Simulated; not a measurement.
# ZnCd: the cost of one run

Computed with an electronic-structure code (DFT PBE, scalar-relativistic, plane waves, PAW, unless a step's input says otherwise).

## 1. The starting structure

The structure is hexagonal, space group P-6m2 (No. 187). Conventional cell: a = 3.168 Å, b = 3.168 Å, c = 4.933 Å, α = 90.00°, β = 90.00°, γ = 120.00°. Mg (site symmetry -6m2) has 6 Cd at 3.07 Å and 6 Mg at 3.17 Å as nearest neighbours. Cd (site symmetry -6m2) is surrounded by 6 Mg at 3.07 Å and 6 Cd at 3.17 Å.

As a file:

```cif
data_structure
_symmetry_space_group_name_H-M 'P 1'
_symmetry_Int_Tables_number 1
_cell_length_a 3.1683
_cell_length_b 3.1683
_cell_length_c 4.9327
_cell_angle_alpha 90.000
_cell_angle_beta 90.000
_cell_angle_gamma 120.000
_cell_volume 42.88
loop_
_atom_site_label
_atom_site_type_symbol
_atom_site_fract_x
_atom_site_fract_y
_atom_site_fract_z
_atom_site_occupancy
Mg1 Mg 0.00000 0.00000 0.50000 1
Cd1 Cd 0.66667 0.33333 0.00000 1
```

The structure comes from the Materials Project (structure only).

## 2. Substitution of an element, cell strained: Mg → Zn, first probe

Against the listed cell: Zn takes all sites of Mg, and lengths are scaled by 0.960 as a first guess of the size; strain xx, yy, zz, yz, xz, xy = +3.8, +3.8, -2.2, +0.0, +0.0, +0.0 %.

Input file input.yaml:

```yaml
crystal:
  lattice:
    - [3.1563391169, 0.0, 0.0]
    - [-1.5781695585, 2.7334698582, 0.0]
    - [0.0, 0.0, 4.6298809523]
  atoms:
    - { symbol: Zn, position: [0.0, 0.0, 0.5] }
    - { symbol: Cd, position: [0.66666667, 0.33333333, 0.0] }
basis:
  ecutwfc: 420
kpoints:
  mp_grid: { grid: [6, 6, 4] }
hamiltonian:
  xc: pbe
scf:
  occupations: { method: gaussian, width: 0.1 }
output:
  forces: true
  stress: true
  eigenvalues: true
```

Started as:

```bash
$ dft run input.yaml --threads 1 --pin off --max-ram 1331MiB --backend cpu --events-out ev --progress --plain --runs-dir out
```

**Question.** How long does this run take on 1 thread of an x86-64 CPU, shared host, and how much memory does it need?

About 1.6 s, with a peak of 0.36 GiB.
